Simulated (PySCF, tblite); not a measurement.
# C8H4F6: deprotonation, part 2 of 2

tblite 0.8.0 and PySCF 2.14.0. Atoms count from 0.

### 9 Single point (C8H3F6−): wB97X-D3(BJ)/ma-def2-SVP

Geometry: PBE0-D3(BJ)/ma-def2-SVP.

What the job is given:

```
{"job": {"kind": "sp", "xc": "wB97X", "basis": "ma-def2-SVP", "d3": "d3bj", "grid": 2}, "charge": -1, "multiplicity": 1}
F     -3.246155    -0.592641    -1.454568
C     -2.862032    -0.151706    -0.222355
F     -3.569567     0.945026     0.015712
F     -3.330948    -1.101463     0.637439
C     -1.367709     0.016119    -0.121449
C     -0.822443     1.283420     0.147387
C      0.595082     1.255446     0.202649
C      1.370055     0.107045     0.012050
C      2.860074     0.139152     0.111744
F      3.368133     1.378688     0.188934
F      3.467942    -0.451227    -0.945110
F      3.327126    -0.523764     1.199790
C      0.755289    -1.126355    -0.256936
C     -0.627919    -1.166136    -0.324889
H      1.138930     2.187794     0.404102
H      1.352400    -2.028354    -0.412852
H     -1.129514    -2.117077    -0.537259
```

The program printed:

```text
coarse grid: 17064 points
cycle   1  E = -904.7766477372  dE =  2.911e+00  |g| = 1.321e+00  |ddm| = 9.292e+00
cycle   2  E = -904.7985657441  dE = -2.192e-02  |g| = 1.401e+00  |ddm| = 1.150e+01
cycle   3  E = -905.1309738900  dE = -3.324e-01  |g| = 8.239e-02  |ddm| = 5.552e+00
cycle   4  E = -905.1325431935  dE = -1.569e-03  |g| = 4.253e-02  |ddm| = 1.015e+00
cycle   5  E = -905.1330078554  dE = -4.647e-04  |g| = 9.363e-03  |ddm| = 6.430e-01
cycle   6  E = -905.1330412400  dE = -3.338e-05  |g| = 4.554e-03  |ddm| = 3.939e-01
cycle   7  E = -905.1330486533  dE = -7.413e-06  |g| = 1.246e-03  |ddm| = 1.747e-01
final grid: 175408 points
cycle   8  E = -905.2662304114  dE = -4.738e-05  |g| = 5.720e-03  |ddm| = 2.035e-01
cycle   9  E = -905.2662320042  dE = -1.593e-06  |g| = 5.137e-03  |ddm| = 3.275e-02
cycle  10  E = -905.2662359643  dE = -3.960e-06  |g| = 5.249e-04  |ddm| = 2.081e-02
cycle  11  E = -905.2662360402  dE = -7.592e-08  |g| = 1.964e-04  |ddm| = 6.726e-03
cycle  12  E = -905.2662360594  dE = -1.916e-08  |g| = 7.340e-05  |ddm| = 4.684e-03
cycle  13  E = -905.2662360629  dE = -3.565e-09  |g| = 3.492e-05  |ddm| = 1.404e-03
converged SCF energy = -905.2662360629
```

Wall time 46 s (1 thread of Arm Neoverse V1, shared host); peak memory 1.5 GiB.

### 10 Single point (C8H4F6): wB97X-D3(BJ)/ma-def2-SVP in acetone

Geometry: PBE0-D3(BJ)/ma-def2-SVP.

What the job is given:

```
{"job": {"kind": "sp", "xc": "wB97X", "basis": "ma-def2-SVP", "d3": "d3bj", "grid": 2, "solvent": "acetone"}, "charge": 0, "multiplicity": 1}
F     -3.379431    -0.990545    -0.898935
C     -2.892939    -0.109372    -0.020082
F     -3.450020     1.077343    -0.286032
F     -3.325858    -0.482562     1.193530
C     -1.388692    -0.044287    -0.064502
C     -0.737528     1.113030     0.365416
C      0.651913     1.164295     0.365516
C      1.386436     0.057363    -0.063304
C      2.891259     0.101465    -0.013777
F      3.360069     1.324285    -0.287318
F      3.445182    -0.748708    -0.883871
F      3.345357    -0.228911     1.204630
C      0.735924    -1.101441    -0.485679
C     -0.654852    -1.152497    -0.486538
H     -1.318592     1.977968     0.690526
H      1.166945     2.070183     0.690490
H      1.316874    -1.960890    -0.824415
H     -1.170269    -2.052711    -0.825494
```

The program printed:

```text
final grid: 180776 points
cycle   1  E = -905.8873366060  dE = -5.278e-04  |g| = 1.190e-02  |ddm| = 1.112e+00
cycle   2  E = -905.8873789328  dE = -4.233e-05  |g| = 8.136e-03  |ddm| = 2.026e-01
cycle   3  E = -905.8873914652  dE = -1.253e-05  |g| = 2.279e-03  |ddm| = 5.212e-02
cycle   4  E = -905.8873934838  dE = -2.019e-06  |g| = 7.308e-04  |ddm| = 3.046e-02
cycle   5  E = -905.8873936223  dE = -1.385e-07  |g| = 1.565e-04  |ddm| = 3.799e-03
cycle   6  E = -905.8873936311  dE = -8.766e-09  |g| = 4.787e-05  |ddm| = 1.266e-03
converged SCF energy = -905.8873936311
```

Wall time 28 s (1 thread of Arm Neoverse V1, shared host); peak memory 1.6 GiB.

### 11 Single point (C₈H₃F₆−): wB97X-D3(BJ)/ma-def2-SVP in acetone

Geometry: PBE0-D3(BJ)/ma-def2-SVP.

What the job is given:

```
{"job": {"kind": "sp", "xc": "wB97X", "basis": "ma-def2-SVP", "d3": "d3bj", "grid": 2, "solvent": "acetone"}, "charge": -1, "multiplicity": 1}
F     -3.246155    -0.592641    -1.454568
C     -2.862032    -0.151706    -0.222355
F     -3.569567     0.945026     0.015712
F     -3.330948    -1.101463     0.637439
C     -1.367709     0.016119    -0.121449
C     -0.822443     1.283420     0.147387
C      0.595082     1.255446     0.202649
C      1.370055     0.107045     0.012050
C      2.860074     0.139152     0.111744
F      3.368133     1.378688     0.188934
F      3.467942    -0.451227    -0.945110
F      3.327126    -0.523764     1.199790
C      0.755289    -1.126355    -0.256936
C     -0.627919    -1.166136    -0.324889
H      1.138930     2.187794     0.404102
H      1.352400    -2.028354    -0.412852
H     -1.129514    -2.117077    -0.537259
```

The program printed:

```text
final grid: 175408 points
cycle   1  E = -905.3424823642  dE = -2.921e-03  |g| = 4.008e-02  |ddm| = 9.135e+00
cycle   2  E = -905.3428708923  dE = -3.885e-04  |g| = 3.315e-02  |ddm| = 2.172e+00
cycle   3  E = -905.3431956358  dE = -3.247e-04  |g| = 6.846e-03  |ddm| = 4.048e-01
cycle   4  E = -905.3432414327  dE = -4.580e-05  |g| = 2.986e-03  |ddm| = 6.597e-01
cycle   5  E = -905.3432480020  dE = -6.569e-06  |g| = 1.060e-03  |ddm| = 1.794e-01
cycle   6  E = -905.3432488701  dE = -8.681e-07  |g| = 4.406e-04  |ddm| = 1.286e-02
cycle   7  E = -905.3432490345  dE = -1.644e-07  |g| = 1.355e-04  |ddm| = 1.649e-02
cycle   8  E = -905.3432490511  dE = -1.654e-08  |g| = 4.813e-05  |ddm| = 8.594e-03
cycle   9  E = -905.3432490534  dE = -2.376e-09  |g| = 2.012e-05  |ddm| = 2.119e-03
converged SCF energy = -905.3432490534
```

It took 35 s on 1 thread of Arm Neoverse V1, shared host; peak memory 1.6 GiB.

### 12 Single point (C₈H₄F₆): wB97X-D3(BJ)/ma-def2-SVP in dimethylsulfoxide

Geometry: PBE0-D3(BJ)/ma-def2-SVP.

What the job is given:

```
{"job": {"kind": "sp", "xc": "wB97X", "basis": "ma-def2-SVP", "d3": "d3bj", "grid": 2, "solvent": "dimethylsulfoxide"}, "charge": 0, "multiplicity": 1}
F     -3.379431    -0.990545    -0.898935
C     -2.892939    -0.109372    -0.020082
F     -3.450020     1.077343    -0.286032
F     -3.325858    -0.482562     1.193530
C     -1.388692    -0.044287    -0.064502
C     -0.737528     1.113030     0.365416
C      0.651913     1.164295     0.365516
C      1.386436     0.057363    -0.063304
C      2.891259     0.101465    -0.013777
F      3.360069     1.324285    -0.287318
F      3.445182    -0.748708    -0.883871
F      3.345357    -0.228911     1.204630
C      0.735924    -1.101441    -0.485679
C     -0.654852    -1.152497    -0.486538
H     -1.318592     1.977968     0.690526
H      1.166945     2.070183     0.690490
H      1.316874    -1.960890    -0.824415
H     -1.170269    -2.052711    -0.825494
```

The program printed:

```text
final grid: 180776 points
cycle   1  E = -905.8876449960  dE = -5.732e-04  |g| = 1.242e-02  |ddm| = 1.159e+00
cycle   2  E = -905.8876919338  dE = -4.694e-05  |g| = 8.464e-03  |ddm| = 2.157e-01
cycle   3  E = -905.8877055950  dE = -1.366e-05  |g| = 2.408e-03  |ddm| = 5.546e-02
cycle   4  E = -905.8877078684  dE = -2.273e-06  |g| = 7.687e-04  |ddm| = 3.317e-02
cycle   5  E = -905.8877080217  dE = -1.533e-07  |g| = 1.618e-04  |ddm| = 4.094e-03
cycle   6  E = -905.8877080312  dE = -9.466e-09  |g| = 5.026e-05  |ddm| = 1.306e-03
converged SCF energy = -905.8877080312
```

Wall time 29 s (1 thread of Arm Neoverse V1, shared host); peak memory 1.6 GiB.

### 13 Single point (C₈H₃F₆−): wB97X-D3(BJ)/ma-def2-SVP in dimethylsulfoxide

Geometry: PBE0-D3(BJ)/ma-def2-SVP.

What the job is given:

```
{"job": {"kind": "sp", "xc": "wB97X", "basis": "ma-def2-SVP", "d3": "d3bj", "grid": 2, "solvent": "dimethylsulfoxide"}, "charge": -1, "multiplicity": 1}
F     -3.246155    -0.592641    -1.454568
C     -2.862032    -0.151706    -0.222355
F     -3.569567     0.945026     0.015712
F     -3.330948    -1.101463     0.637439
C     -1.367709     0.016119    -0.121449
C     -0.822443     1.283420     0.147387
C      0.595082     1.255446     0.202649
C      1.370055     0.107045     0.012050
C      2.860074     0.139152     0.111744
F      3.368133     1.378688     0.188934
F      3.467942    -0.451227    -0.945110
F      3.327126    -0.523764     1.199790
C      0.755289    -1.126355    -0.256936
C     -0.627919    -1.166136    -0.324889
H      1.138930     2.187794     0.404102
H      1.352400    -2.028354    -0.412852
H     -1.129514    -2.117077    -0.537259
```

The program printed:

```text
final grid: 175408 points
cycle   1  E = -905.3450873168  dE = -3.213e-03  |g| = 4.164e-02  |ddm| = 9.343e+00
cycle   2  E = -905.3455344164  dE = -4.471e-04  |g| = 3.404e-02  |ddm| = 2.234e+00
cycle   3  E = -905.3458813429  dE = -3.469e-04  |g| = 7.391e-03  |ddm| = 4.376e-01
cycle   4  E = -905.3459362659  dE = -5.492e-05  |g| = 3.173e-03  |ddm| = 7.536e-01
cycle   5  E = -905.3459437716  dE = -7.506e-06  |g| = 1.135e-03  |ddm| = 2.020e-01
cycle   6  E = -905.3459447786  dE = -1.007e-06  |g| = 4.716e-04  |ddm| = 1.426e-02
cycle   7  E = -905.3459449669  dE = -1.883e-07  |g| = 1.436e-04  |ddm| = 1.731e-02
cycle   8  E = -905.3459449855  dE = -1.857e-08  |g| = 5.117e-05  |ddm| = 9.131e-03
cycle   9  E = -905.3459449882  dE = -2.722e-09  |g| = 2.151e-05  |ddm| = 2.219e-03
converged SCF energy = -905.3459449882
```

Wall time 35 s (1 thread of Arm Neoverse V1, shared host); peak memory 1.6 GiB.

### 14 Deprotonation: wB97X-D3(BJ)/ma-def2-SVP

This step combines the energies above: geometries from PBE0-D3(BJ)/ma-def2-SVP, zero-point and thermal terms from GFN2-xTB.

What the job is given:

```
{"job": {"kind": "ac", "geom": {"xc": "PBE0", "basis": "ma-def2-SVP", "d3": "d3bj", "grid": 1}, "level": {"xc": "wB97X", "basis": "ma-def2-SVP", "d3": "d3bj", "solvents": ["acetone", "dimethylsulfoxide"]}}, "charge": 0, "multiplicity": 1}
F     -3.379431    -0.990545    -0.898935
C     -2.892939    -0.109372    -0.020082
F     -3.450020     1.077343    -0.286032
F     -3.325858    -0.482562     1.193530
C     -1.388692    -0.044287    -0.064502
C     -0.737528     1.113030     0.365416
C      0.651913     1.164295     0.365516
C      1.386436     0.057363    -0.063304
C      2.891259     0.101465    -0.013777
F      3.360069     1.324285    -0.287318
F      3.445182    -0.748708    -0.883871
F      3.345357    -0.228911     1.204630
C      0.735924    -1.101441    -0.485679
C     -0.654852    -1.152497    -0.486538
H     -1.318592     1.977968     0.690526
H      1.166945     2.070183     0.690490
H      1.316874    -1.960890    -0.824415
H     -1.170269    -2.052711    -0.825494
```

Output (the driver's rows laid out field by field):

```text
deprotonation site by site, wB97X-D3(BJ)/ma-def2-SVP // PBE0-D3(BJ)/ma-def2-SVP

row 1
  formula                 C8H3F6
  charge                  -1
  multiplicity            1
  smiles                  FC(F)(F)c1[c-]cc(C(F)(F)F)cc1
  kept                    yes
  pieces                  1
  point_group             C1
  atom                    5
  element                 C
  electronic              1612.89
  enthalpy                1580.9
  free_energy             1548.86
  solution                acetone 1364.62, dimethylsulfoxide 1358.37
  share_gas               1.0
  share_solution          acetone 1.0, dimethylsulfoxide 1.0
```

Run time: 17 min. Hardware: 1 thread of Arm Neoverse V1, shared host; peak memory 1.6 GiB.

Energy needed to remove a proton (kJ/mol, gas phase, 298 K for the thermal columns):

```csv
site,product,electronic,enthalpy,free energy
C5,FC(F)(F)c1[c-]cc(C(F)(F)F)cc1,1612.9,1580.9,1548.9
```

Free energies in a continuum (kJ/mol, same sign; the bare proton is left unsolvated, so these are no solution acidities or basicities): acetone: C5 1364.6; dimethylsulfoxide: C5 1358.4.

### 15 Summary of results

This closing draws on all 2 parts.

```
                                          quantity                  value
         strongest single infrared mode (GFN2-xTB)  1042 cm⁻¹, 585 km/mol
                      zero-point energy (GFN2-xTB)          65.5 kcal/mol
                                       point group                     Cs
              rotational constants (main isotopes)   1.90, 0.30, 0.29 GHz
             surface potential, least and greatest     -0.48 V and 1.35 V
ΔH of deprotonation, C5 (wB97X-D3(BJ)/ma-def2-SVP)          1580.9 kJ/mol
```

What this shows: No mode is imaginary among the 48: a minimum at this level. GFN2-xTB is a fitted tight-binding method: band positions and strengths are rough. Its intensities can rank the bands wrongly. Over 6 steps the energy fell by 0.035 eV; of the close pairs, C5–H14 changed most, 1.079 to 1.092 Å (PBE0/ma-def2-SVP). No frequency check was run at this level, so the end point may be a saddle. The ΔH of deprotonation at C5 is 1580.9 kJ/mol at wB97X-D3(BJ)/ma-def2-SVP; zero-point and thermal terms move it by -32.0 kJ/mol from the electronic value.
